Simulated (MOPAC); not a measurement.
**C3H9AsSi (SMILES C[C@@H]1[SiH2]C[As@H]1), step by step**

We compute a geometry optimisation (singlet C3H9AsSi, PM6-D3H4), then a geometry optimisation (singlet C3H9AsSi, PM6-D3H4), then a calculation of the kind “saddle” (singlet C3H9AsSi, PM6-D3H4), then a transition-state search (singlet C3H9AsSi, PM6-D3H4), then vibrational wavenumbers (singlet C3H9AsSi, PM6-D3H4), then the intrinsic reaction coordinate (singlet C3H9AsSi, PM6-D3H4) of C3H9AsSi. 

The calculation is run with MOPAC 23.2.5.

8 further runs of the same task are left out: 3 that didn't finish, 5 set aside as unsound or not needed.

**1. The molecule**

C3H9AsSi has 14 atoms, charge 0, and is taken as a singlet. SMILES: `C[C@@H]1[SiH2]C[As@H]1`. Geometry: a GFN2-xTB relaxation, a rough one for these elements and not checked as a minimum. The run starts from this shape.

Bond lengths: C1–C2 1.523 Å, C2–Si3 1.915 Å, Si3–C4 1.907 Å, C2–As5 2.021 Å, C4–As5 2.003 Å, C1–H6 1.091 Å, C1–H7 1.092 Å, C1–H8 1.092 Å, C2–H9 1.092 Å, Si3–H10 1.468 Å, Si3–H11 1.469 Å, C4–H12 1.091 Å, C4–H13 1.088 Å, As5–H14 1.514 Å. Some angles: C1–C2–Si3 115.1°, C1–C2–As5 111.7°, Si3–C2–As5 92.2°, C2–Si3–C4 88.4°, Si3–C4–As5 93.0°, C2–As5–C4 82.9°, C1–C2–H9 109.5°, Si3–C2–H9 114.9°, As5–C2–H9 112.6°, C2–C1–H6 111.2°.

**2. A structure relaxation at PM6-D3H4 (run 1)**

Input file c3h9assi.mop:

```
PM6-D3H4 GNORM=0.2 CYCLES=200 THREADS=1 AUX(PRECISION=6)
C3H9AsSi, PM6-D3H4

C     -1.625080 1    -0.998660 1     0.148490 1
C     -0.796250 1     0.261030 1     0.359310 1
Si     0.400840 1     0.693370 1    -1.071580 1
C      1.819950 1    -0.049130 1    -0.036290 1
As     0.730460 1    -0.055290 1     1.644900 1
H     -2.359460 1    -0.859610 1    -0.645750 1
H     -0.983510 1    -1.837080 1    -0.128720 1
H     -2.157510 1    -1.271830 1     1.062120 1
H     -1.448710 1     1.077640 1     0.675900 1
H      0.547310 1     2.142360 1    -1.253800 1
H      0.118150 1     0.017980 1    -2.345510 1
H      2.077400 1    -1.068750 1    -0.325220 1
H      2.743020 1     0.522970 1     0.025300 1
H      0.933380 1     1.425000 1     1.890840 1
```

Run with:

```sh
mopac c3h9assi.mop
```

c3h9assi.out (excerpt; [...] marks lines left out):

```text
MOPAC v23.2.5
PM6-D3H4 CALCULATION RESULTS
[...]
 *  GNORM      - EXIT WHEN GRADIENT NORM DROPS BELOW 0.200
[...]
           Empirical Formula: C3 H9 Si As  =    14 atoms
      MOLECULAR POINT GROUP   :   C1
[...]
 CYCLE:     1 TIME:   0.016 TIME LEFT:  2.00D  GRAD.:    72.466 HEAT:  12.73997
[...]
 CYCLE:    50 TIME:   0.008 TIME LEFT:  2.00D  GRAD.:     0.141 HEAT:  4.893787
[...]
     SCF FIELD WAS ACHIEVED
[...]
          FINAL HEAT OF FORMATION =          4.89379 KCAL/MOL =      20.47560 KJ/MOL
          COSMO AREA              =        145.33 SQUARE ANGSTROMS
          COSMO VOLUME            =        145.04 CUBIC ANGSTROMS
          GRADIENT NORM           =          0.14098          =       0.03768 PER ATOM
          IONIZATION POTENTIAL    =          8.592093 EV
          HOMO LUMO ENERGIES (EV) =         -8.592  0.776
          NO. OF FILLED LEVELS    =         15
          MOLECULAR WEIGHT        =        148.1112         POINT GROUP:  C1
[...]
 DIPOLE           X         Y         Z       TOTAL
 POINT-CHG.    -0.151    -0.191     0.599     0.647
 HYBRID         0.228     0.701     0.474     0.876
 SUM            0.077     0.510     1.073     1.190
[...]
 * JOB ENDED NORMALLY *
[...]
```

It took 0.38 s on 1 thread of Arm Neoverse N1, shared host.

Step by step:

| step | energy from the first frame kept (eV) | largest force (eV/Å) |
| --- | --- | --- |
| 0 | 0.0000 | 2.0965 |
| 2 | -0.1671 | 0.9295 |
| 4 | -0.2172 | 1.2299 |
| 6 | -0.2473 | 0.5179 |
| 8 | -0.2635 | 0.2233 |
| 10 | -0.2706 | 0.1378 |
| 12 | -0.2766 | 0.1194 |
| 14 | -0.2822 | 0.1346 |
| 16 | -0.2889 | 0.1434 |
| 18 | -0.2994 | 0.1360 |
| 20 | -0.3111 | 0.1508 |
| 22 | -0.3193 | 0.0996 |
| 24 | -0.3263 | 0.1373 |
| 26 | -0.3328 | 0.1257 |
| 28 | -0.3352 | 0.0653 |
| 30 | -0.3369 | 0.0564 |
| 32 | -0.3384 | 0.0490 |
| 34 | -0.3393 | 0.0368 |
| 36 | -0.3398 | 0.0247 |
| 38 | -0.3400 | 0.0170 |
| 40 | -0.3402 | 0.0115 |
| 42 | -0.3402 | 0.0075 |
| 44 | -0.3402 | 0.0074 |
| 46 | -0.3402 | 0.0074 |
| 48 | -0.3402 | 0.0052 |
| 49 | -0.3402 | 0.0035 |

After the run. Bond lengths: C1–C2 1.523 Å, C2–Si3 1.882 Å, Si3–C4 1.865 Å, C2–As5 2.021 Å, C4–As5 1.992 Å, C1–H6 1.117 Å, C1–H7 1.116 Å, C1–H8 1.115 Å, C2–H9 1.116 Å, Si3–H10 1.476 Å, Si3–H11 1.474 Å, C4–H12 1.113 Å, C4–H13 1.109 Å, As5–H14 1.516 Å. Some angles: C1–C2–Si3 119.3°, C1–C2–As5 116.1°, Si3–C2–As5 86.7°, C2–Si3–C4 96.8°, Si3–C4–As5 88.0°, C2–As5–C4 88.5°, C1–C2–H9 108.3°, Si3–C2–H9 112.5°, As5–C2–H9 112.8°, C2–C1–H6 109.4°.

**3. Base: a geometry optimisation at PM6-D3H4 (run 2)**

c3h9assi.mop: that of step 2 with these lines changed.

```diff
@@ -1,3 +1,3 @@
-PM6-D3H4 GNORM=0.2 CYCLES=200 THREADS=1 AUX(PRECISION=6)
-C3H9AsSi, PM6-D3H4
+PM6-D3H4 GNORM=0.2 CYCLES=200 AUX(PRECISION=9) THREADS=1
+
 
@@ -14,3 +14,3 @@
 H      0.118150 1     0.017980 1    -2.345510 1
-H      2.077400 1    -1.068750 1    -0.325220 1
+H     -0.010946 1     0.073835 1    -1.821840 1
 H      2.743020 1     0.522970 1     0.025300 1
```

Run with:

```sh
mopac c3h9assi.mop
```

c3h9assi.out:

```text
MOPAC v23.2.5
PM6-D3H4 CALCULATION RESULTS

 *  PM6-D3H4   - CORRECT DISPERSION AND HYDROGEN BOND TERMS USING THE D3H4 METHOD
 *  THREADS=1  - MULTI-THREADING NOT USED
 *  CYCLES=    - DO A MAXIMUM OF 200 STEPS
 *  GNORM      - EXIT WHEN GRADIENT NORM DROPS BELOW 0.200
 *  AUX        - OUTPUT AUXILIARY INFORMATION
PM6-D3H4 GNORM=0.2 CYCLES=200 AUX(PRECISION=9) THREADS=1

   ATOM   CHEMICAL          X               Y               Z
  NUMBER   SYMBOL      (ANGSTROMS)     (ANGSTROMS)     (ANGSTROMS)

     1       C         -1.62508000  *  -0.99866000  *   0.14849000  *
     2       C         -0.79625000  *   0.26103000  *   0.35931000  *
     3      Si          0.40084000  *   0.69337000  *  -1.07158000  *
     4       C          1.81995000  *  -0.04913000  *  -0.03629000  *
     5      As          0.73046000  *  -0.05529000  *   1.64490000  *
     6       H         -2.35946000  *  -0.85961000  *  -0.64575000  *
     7       H         -0.98351000  *  -1.83708000  *  -0.12872000  *
     8       H         -2.15751000  *  -1.27183000  *   1.06212000  *
     9       H         -1.44871000  *   1.07764000  *   0.67590000  *
    10       H          0.54731000  *   2.14236000  *  -1.25380000  *
    11       H          0.11815000  *   0.01798000  *  -2.34551000  *
    12       H         -0.01094600  *   0.07383500  *  -1.82184000  *
    13       H          2.74302000  *   0.52297000  *   0.02530000  *
    14       H          0.93338000  *   1.42500000  *   1.89084000  *

          CARTESIAN COORDINATES

    NO.       ATOM           X           Y           Z

     1         C         -1.6251     -0.9987      0.1485
     2         C         -0.7963      0.2610      0.3593
     3        Si          0.4008      0.6934     -1.0716
     4         C          1.8199     -0.0491     -0.0363
     5        As          0.7305     -0.0553      1.6449
     6         H         -2.3595     -0.8596     -0.6458
     7         H         -0.9835     -1.8371     -0.1287
     8         H         -2.1575     -1.2718      1.0621
     9         H         -1.4487      1.0776      0.6759
    10         H          0.5473      2.1424     -1.2538
    11         H          0.1181      0.0180     -2.3455
    12         H         -0.0109      0.0738     -1.8218
    13         H          2.7430      0.5230      0.0253
    14         H          0.9334      1.4250      1.8908

           Empirical Formula: C3 H9 Si As  =    14 atoms

      MOLECULAR POINT GROUP   :   C1

      RHF CALCULATION, NO. OF DOUBLY OCCUPIED LEVELS = 15

          Geometry optimization using EF

          DIAGONAL MATRIX USED AS START HESSIAN

 CYCLE:     1 TIME:   0.016 TIME LEFT:  2.00D  GRAD.:   913.200 HEAT:  267.5365
 CYCLE:     2 TIME:   0.008 TIME LEFT:  2.00D  GRAD.:   411.085 HEAT:  166.1982
 CYCLE:     3 TIME:   0.008 TIME LEFT:  2.00D  GRAD.:   188.648 HEAT:  107.0000
 CYCLE:     4 TIME:   0.008 TIME LEFT:  2.00D  GRAD.:   157.475 HEAT:  88.09077
 CYCLE:     5 TIME:   0.008 TIME LEFT:  2.00D  GRAD.:   123.660 HEAT:  77.39677
 CYCLE:     6 TIME:   0.008 TIME LEFT:  2.00D  GRAD.:    99.500 HEAT:  73.00181
 CYCLE:     7 TIME:   0.008 TIME LEFT:  2.00D  GRAD.:    65.759 HEAT:  69.01560
 CYCLE:     8 TIME:   0.008 TIME LEFT:  2.00D  GRAD.:    52.455 HEAT:  65.82904
 CYCLE:     9 TIME:   0.008 TIME LEFT:  2.00D  GRAD.:    53.028 HEAT:  63.62649
 CYCLE:    10 TIME:   0.008 TIME LEFT:  2.00D  GRAD.:    28.456 HEAT:  62.57508
 CYCLE:    11 TIME:   0.008 TIME LEFT:  2.00D  GRAD.:    23.085 HEAT:  62.11336
 CYCLE:    12 TIME:   0.008 TIME LEFT:  2.00D  GRAD.:    15.040 HEAT:  61.61151
 CYCLE:    13 TIME:   0.000 TIME LEFT:  2.00D  GRAD.:    26.953 HEAT:  61.27049
 CYCLE:    14 TIME:   0.008 TIME LEFT:  2.00D  GRAD.:    15.632 HEAT:  60.93090
 CYCLE:    15 TIME:   0.008 TIME LEFT:  2.00D  GRAD.:    13.638 HEAT:  60.61507
 CYCLE:    16 TIME:   0.008 TIME LEFT:  2.00D  GRAD.:    15.046 HEAT:  60.11968
 CYCLE:    17 TIME:   0.008 TIME LEFT:  2.00D  GRAD.:    15.553 HEAT:  59.88433
 CYCLE:    18 TIME:   0.000 TIME LEFT:  2.00D  GRAD.:    12.287 HEAT:  59.62855
 CYCLE:    19 TIME:   0.008 TIME LEFT:  2.00D  GRAD.:    11.183 HEAT:  59.38406
 CYCLE:    20 TIME:   0.008 TIME LEFT:  2.00D  GRAD.:    10.495 HEAT:  59.18091
 CYCLE:    21 TIME:   0.008 TIME LEFT:  2.00D  GRAD.:    10.058 HEAT:  59.01694
 CYCLE:    22 TIME:   0.008 TIME LEFT:  2.00D  GRAD.:     8.780 HEAT:  58.87716
 CYCLE:    23 TIME:   0.000 TIME LEFT:  2.00D  GRAD.:     9.749 HEAT:  58.73007
 CYCLE:    24 TIME:   0.008 TIME LEFT:  2.00D  GRAD.:     9.274 HEAT:  58.55358
 CYCLE:    25 TIME:   0.008 TIME LEFT:  2.00D  GRAD.:    11.350 HEAT:  58.39209
 CYCLE:    26 TIME:   0.008 TIME LEFT:  2.00D  GRAD.:     9.261 HEAT:  58.21880
 CYCLE:    27 TIME:   0.008 TIME LEFT:  2.00D  GRAD.:     8.811 HEAT:  58.01918
 CYCLE:    28 TIME:   0.000 TIME LEFT:  2.00D  GRAD.:     7.640 HEAT:  57.90136
 CYCLE:    29 TIME:   0.008 TIME LEFT:  2.00D  GRAD.:     8.896 HEAT:  57.80395
 CYCLE:    30 TIME:   0.008 TIME LEFT:  2.00D  GRAD.:     7.645 HEAT:  57.75193
 CYCLE:    31 TIME:   0.008 TIME LEFT:  2.00D  GRAD.:     8.896 HEAT:  57.62269
 CYCLE:    32 TIME:   0.008 TIME LEFT:  2.00D  GRAD.:     7.079 HEAT:  57.54829
 CYCLE:    33 TIME:   0.000 TIME LEFT:  2.00D  GRAD.:     5.095 HEAT:  57.45388
 CYCLE:    34 TIME:   0.008 TIME LEFT:  2.00D  GRAD.:     4.685 HEAT:  57.39837
 CYCLE:    35 TIME:   0.008 TIME LEFT:  2.00D  GRAD.:     4.001 HEAT:  57.35825
 CYCLE:    36 TIME:   0.008 TIME LEFT:  2.00D  GRAD.:     3.121 HEAT:  57.32501
 CYCLE:    37 TIME:   0.008 TIME LEFT:  2.00D  GRAD.:     2.879 HEAT:  57.29955
 CYCLE:    38 TIME:   0.000 TIME LEFT:  2.00D  GRAD.:     2.833 HEAT:  57.28405
 CYCLE:    39 TIME:   0.008 TIME LEFT:  2.00D  GRAD.:     2.190 HEAT:  57.26812
 CYCLE:    40 TIME:   0.008 TIME LEFT:  2.00D  GRAD.:     1.659 HEAT:  57.25757
 CYCLE:    41 TIME:   0.008 TIME LEFT:  2.00D  GRAD.:     1.646 HEAT:  57.25153
 CYCLE:    42 TIME:   0.000 TIME LEFT:  2.00D  GRAD.:     1.328 HEAT:  57.24826
 CYCLE:    43 TIME:   0.008 TIME LEFT:  2.00D  GRAD.:     1.279 HEAT:  57.24573
 CYCLE:    44 TIME:   0.008 TIME LEFT:  2.00D  GRAD.:     1.415 HEAT:  57.24239
 CYCLE:    45 TIME:   0.008 TIME LEFT:  2.00D  GRAD.:     1.352 HEAT:  57.23893
 CYCLE:    46 TIME:   0.008 TIME LEFT:  2.00D  GRAD.:     1.823 HEAT:  57.23219
 CYCLE:    47 TIME:   0.008 TIME LEFT:  2.00D  GRAD.:     2.393 HEAT:  57.22645
 CYCLE:    48 TIME:   0.000 TIME LEFT:  2.00D  GRAD.:     3.405 HEAT:  57.21657
 CYCLE:    49 TIME:   0.008 TIME LEFT:  2.00D  GRAD.:     3.837 HEAT:  57.20276
 CYCLE:    50 TIME:   0.008 TIME LEFT:  2.00D  GRAD.:     5.407 HEAT:  57.18250
 CYCLE:    51 TIME:   0.023 TIME LEFT:  2.00D  GRAD.:     3.326 HEAT:  57.17805
 CYCLE:    52 TIME:   0.000 TIME LEFT:  2.00D  GRAD.:     2.000 HEAT:  57.16553
 CYCLE:    53 TIME:   0.008 TIME LEFT:  2.00D  GRAD.:     2.436 HEAT:  57.15250
 CYCLE:    54 TIME:   0.008 TIME LEFT:  2.00D  GRAD.:     3.423 HEAT:  57.13574
 CYCLE:    55 TIME:   0.008 TIME LEFT:  2.00D  GRAD.:     5.882 HEAT:  57.10436
 CYCLE:    56 TIME:   0.008 TIME LEFT:  2.00D  GRAD.:    12.218 HEAT:  57.07905
 CYCLE:    57 TIME:   0.023 TIME LEFT:  2.00D  GRAD.:    15.411 HEAT:  57.07718
 CYCLE:    58 TIME:   0.000 TIME LEFT:  2.00D  GRAD.:     6.312 HEAT:  57.02371
 CYCLE:    59 TIME:   0.008 TIME LEFT:  2.00D  GRAD.:     3.473 HEAT:  56.98560
 CYCLE:    60 TIME:   0.008 TIME LEFT:  2.00D  GRAD.:     3.174 HEAT:  56.96273
 CYCLE:    61 TIME:   0.008 TIME LEFT:  2.00D  GRAD.:     2.759 HEAT:  56.91991
 CYCLE:    62 TIME:   0.000 TIME LEFT:  2.00D  GRAD.:     3.575 HEAT:  56.88611
 CYCLE:    63 TIME:   0.008 TIME LEFT:  2.00D  GRAD.:    10.534 HEAT:  56.82854
 CYCLE:    64 TIME:   0.016 TIME LEFT:  2.00D  GRAD.:     9.396 HEAT:  56.82648
 CYCLE:    65 TIME:   0.000 TIME LEFT:  2.00D  GRAD.:     2.343 HEAT:  56.77978
 CYCLE:    66 TIME:   0.008 TIME LEFT:  2.00D  GRAD.:     3.681 HEAT:  56.75333
 CYCLE:    67 TIME:   0.008 TIME LEFT:  2.00D  GRAD.:     5.525 HEAT:  56.72476
 CYCLE:    68 TIME:   0.008 TIME LEFT:  2.00D  GRAD.:    13.216 HEAT:  56.71108
 CYCLE:    69 TIME:   0.016 TIME LEFT:  2.00D  GRAD.:     8.709 HEAT:  56.69063
 CYCLE:    70 TIME:   0.008 TIME LEFT:  2.00D  GRAD.:     1.269 HEAT:  56.66197
 CYCLE:    71 TIME:   0.000 TIME LEFT:  2.00D  GRAD.:     1.096 HEAT:  56.64742
 CYCLE:    72 TIME:   0.008 TIME LEFT:  2.00D  GRAD.:     3.301 HEAT:  56.63431
 CYCLE:    73 TIME:   0.008 TIME LEFT:  2.00D  GRAD.:     6.135 HEAT:  56.62308
 CYCLE:    74 TIME:   0.008 TIME LEFT:  2.00D  GRAD.:     1.219 HEAT:  56.61416
 CYCLE:    75 TIME:   0.008 TIME LEFT:  2.00D  GRAD.:     1.032 HEAT:  56.60600
 CYCLE:    76 TIME:   0.008 TIME LEFT:  2.00D  GRAD.:     3.462 HEAT:  56.60245
 CYCLE:    77 TIME:   0.008 TIME LEFT:  2.00D  GRAD.:     1.034 HEAT:  56.59957
 CYCLE:    78 TIME:   0.008 TIME LEFT:  2.00D  GRAD.:     0.443 HEAT:  56.59736
 CYCLE:    79 TIME:   0.008 TIME LEFT:  2.00D  GRAD.:     0.474 HEAT:  56.59580
 CYCLE:    80 TIME:   0.008 TIME LEFT:  2.00D  GRAD.:     0.255 HEAT:  56.59551
 CYCLE:    81 TIME:   0.008 TIME LEFT:  2.00D  GRAD.:     0.280 HEAT:  56.59526
 CYCLE:    82 TIME:   0.008 TIME LEFT:  2.00D  GRAD.:     0.351 HEAT:  56.59505
 CYCLE:    83 TIME:   0.008 TIME LEFT:  2.00D  GRAD.:     0.352 HEAT:  56.59470
 CYCLE:    84 TIME:   0.008 TIME LEFT:  2.00D  GRAD.:     0.226 HEAT:  56.59455
 CYCLE:    85 TIME:   0.008 TIME LEFT:  2.00D  GRAD.:     0.267 HEAT:  56.59446
 CYCLE:    86 TIME:   0.000 TIME LEFT:  2.00D  GRAD.:     0.140 HEAT:  56.59440

     GRADIENT =  0.14003 IS LESS THAN CUTOFF =  0.20000

 -------------------------------------------------------------------------------
 PM6-D3H4 GNORM=0.2 CYCLES=200 AUX(PRECISION=9) THREADS=1

     GEOMETRY OPTIMISED USING EIGENVECTOR FOLLOWING (EF).
     SCF FIELD WAS ACHIEVED

                              PM6-D3H4 CALCULATION

          FINAL HEAT OF FORMATION =         56.59440 KCAL/MOL =     236.79096 KJ/MOL

          COSMO AREA              =        145.97 SQUARE ANGSTROMS
          COSMO VOLUME            =        146.17 CUBIC ANGSTROMS

          GRADIENT NORM           =          0.14003          =       0.03743 PER ATOM
          IONIZATION POTENTIAL    =          7.225071 EV
          HOMO LUMO ENERGIES (EV) =         -7.225  0.635
          NO. OF FILLED LEVELS    =         15
          MOLECULAR WEIGHT        =        148.1112         POINT GROUP:  C1

          MOLECULAR DIMENSIONS (Angstroms)

            Atom       Atom       Distance
            H    13    H     8     5.70397
            H    14    H    12     4.97013
            H    10    H     7     3.14414

          SCF CALCULATIONS        =         95

          WALL-CLOCK TIME         =      0.633 SECONDS
          COMPUTATION TIME        =      0.609 SECONDS

   ATOM   CHEMICAL          X               Y               Z
  NUMBER   SYMBOL      (ANGSTROMS)     (ANGSTROMS)     (ANGSTROMS)

     1       C         -1.83271484  *  -0.88177641  *   0.14574494  *
     2       C         -0.83486856  *   0.24006113  *   0.36994964  *
     3      Si          0.44728521  *   0.77819407  *  -0.85729184  *
     4       C          1.86734912  *   0.52481317  *   0.00710655  *
     5      As          0.84149986  *  -0.20148653  *   1.50152149  *
     6       H         -2.57523271  *  -0.58046407  *  -0.63057190  *
     7       H         -1.33966331  *  -1.82776642  *  -0.17482935  *
     8       H         -2.38708807  *  -1.08818011  *   1.09351657  *
     9       H         -1.38230258  *   1.12612124  *   0.77913625  *
    10       H          0.16878765  *   1.78373637  *  -1.87873192  *
    11       H          0.64706985  *  -0.82411128  *  -1.96928071  *
    12       H         -0.01135985  *  -0.46590085  *  -2.25252665  *
    13       H          2.92506394  *   0.66933531  *  -0.01436511  *
    14       H          0.82038004  *   0.99879350  *   2.43412671  *

                             CARTESIAN COORDINATES

   1    C       -1.832714839    -0.881776408     0.145744940
   2    C       -0.834868562     0.240061132     0.369949642
   3   Si        0.447285210     0.778194066    -0.857291840
   4    C        1.867349123     0.524813169     0.007106554
   5   As        0.841499863    -0.201486530     1.501521488
   6    H       -2.575232711    -0.580464067    -0.630571899
   7    H       -1.339663310    -1.827766419    -0.174829348
   8    H       -2.387088073    -1.088180114     1.093516566
   9    H       -1.382302576     1.126121241     0.779136248
  10    H        0.168787655     1.783736370    -1.878731925
  11    H        0.647069855    -0.824111284    -1.969280714
  12    H       -0.011359852    -0.465900851    -2.252526647
  13    H        2.925063940     0.669335308    -0.014365113
  14    H        0.820380041     0.998793504     2.434126705

           Empirical Formula: C3 H9 Si As  =    14 atoms

      MOLECULAR POINT GROUP   :   C1

                  EIGENVALUES
 -26.52491 -22.87360 -20.06683 -18.60164 -15.56116 -14.70846 -14.31351 -13.79406
 -12.55097 -12.21630 -10.44907 -10.21771  -9.53141  -8.73876  -7.22507   0.63466
   0.64516   0.78472   1.51628   2.17312   2.64445   2.80387   3.41023   4.02560
   4.09680   4.65531   4.94104   5.01542   5.84111   5.88735   6.19120   6.57813
   6.72516   8.30109  52.85393  52.96839  53.22023  53.57227  53.86714

              NET ATOMIC CHARGES AND DIPOLE CONTRIBUTIONS

  ATOM NO.   TYPE          CHARGE      No. of ELECS.   s-Pop       p-Pop       d-Pop
    1          C          -0.377405        4.3774     1.07808     3.29933
    2          C          -0.562327        4.5623     1.09748     3.46484
    3         Si           0.349800        3.6502     1.11033     1.58332     0.95655
    4          C          -0.773602        4.7736     1.09694     3.67666
    5         As           0.400558        4.5994     1.72524     2.86121     0.01299
    6          H           0.127890        0.8721     0.87211
    7          H           0.132067        0.8679     0.86793
    8          H           0.139920        0.8601     0.86008
    9          H           0.174391        0.8256     0.82561
   10          H          -0.003551        1.0036     1.00355
   11          H           0.137513        0.8625     0.86249
   12          H           0.086509        0.9135     0.91349
   13          H           0.177340        0.8227     0.82266
   14          H          -0.009103        1.0091     1.00910
 DIPOLE           X         Y         Z       TOTAL
 POINT-CHG.    -1.309    -1.626    -1.275     2.446
 HYBRID        -0.978     0.728    -0.519     1.325
 SUM           -2.287    -0.898    -1.794     3.042

          ATOMIC ORBITAL ELECTRON POPULATIONS

     Atom    s        px        py        pz      x^2-y^2     xz        z^2       yz        xy
    1  C   1.07808   1.08187   1.07046   1.14699
    2  C   1.09748   1.11569   1.08825   1.26090
    3 Si   1.11033   0.53372   0.52754   0.52206   0.15192   0.20906   0.13778   0.23011   0.22769
    4  C   1.09694   1.12550   1.42388   1.12727
    5 As   1.72524   0.80969   1.20033   0.85119   0.00264   0.00354   0.00109   0.00421   0.00150
    6  H   0.87211
    7  H   0.86793
    8  H   0.86008
    9  H   0.82561
   10  H   1.00355
   11  H   0.86249
   12  H   0.91349
   13  H   0.82266
   14  H   1.00910

 *                    *
 * JOB ENDED NORMALLY *
 *                    *

 TOTAL JOB TIME:             0.64 SECONDS

 == MOPAC DONE ==
```

Wall time 0.67 s (1 thread of Arm Neoverse N1, shared host).

Steps, from the record of the run:

| step | energy from the first frame kept (eV) | largest force (eV/Å) |
| --- | --- | --- |
| 0 | 0.0000 | 27.8113 |
| 4 | -8.2452 | 2.4630 |
| 8 | -8.8424 | 1.2569 |
| 12 | -8.9445 | 0.7012 |
| 16 | -9.0046 | 0.4289 |
| 20 | -9.0423 | 0.2029 |
| 24 | -9.0694 | 0.2536 |
| 28 | -9.0949 | 0.2422 |
| 32 | -9.1100 | 0.1138 |
| 36 | -9.1167 | 0.0563 |
| 40 | -9.1188 | 0.0429 |
| 44 | -9.1194 | 0.0283 |
| 48 | -9.1209 | 0.0995 |
| 52 | -9.1231 | 0.0687 |
| 56 | -9.1264 | 0.4639 |
| 60 | -9.1332 | 0.0876 |
| 64 | -9.1393 | 0.0436 |
| 68 | -9.1431 | 0.2606 |
| 72 | -9.1461 | 0.1904 |
| 76 | -9.1471 | 0.0282 |
| 80 | -9.1473 | 0.0067 |
| 84 | -9.1473 | 0.0079 |
| 85 | -9.1473 | 0.0040 |

After the run. Bond lengths: C1–C2 1.518 Å, C2–Si3 1.855 Å, Si3–C4 1.682 Å, C2–As5 2.070 Å, C4–As5 1.953 Å, C1–H6 1.116 Å, C1–H7 1.114 Å, C1–H8 1.117 Å, C2–H9 1.119 Å, Si3–H10 1.460 Å, C4–H13 1.068 Å, As5–H14 1.520 Å, H11–H12 0.801 Å. Some angles: C1–C2–Si3 124.8°, C1–C2–As5 117.1°, Si3–C2–As5 82.2°, C2–Si3–C4 101.5°, Si3–C4–As5 90.3°, C2–As5–C4 85.9°, C1–C2–H9 108.5°, Si3–C2–H9 110.5°, As5–C2–H9 111.4°, C2–C1–H6 109.9°.

(Part 1 of 2 ends here.)
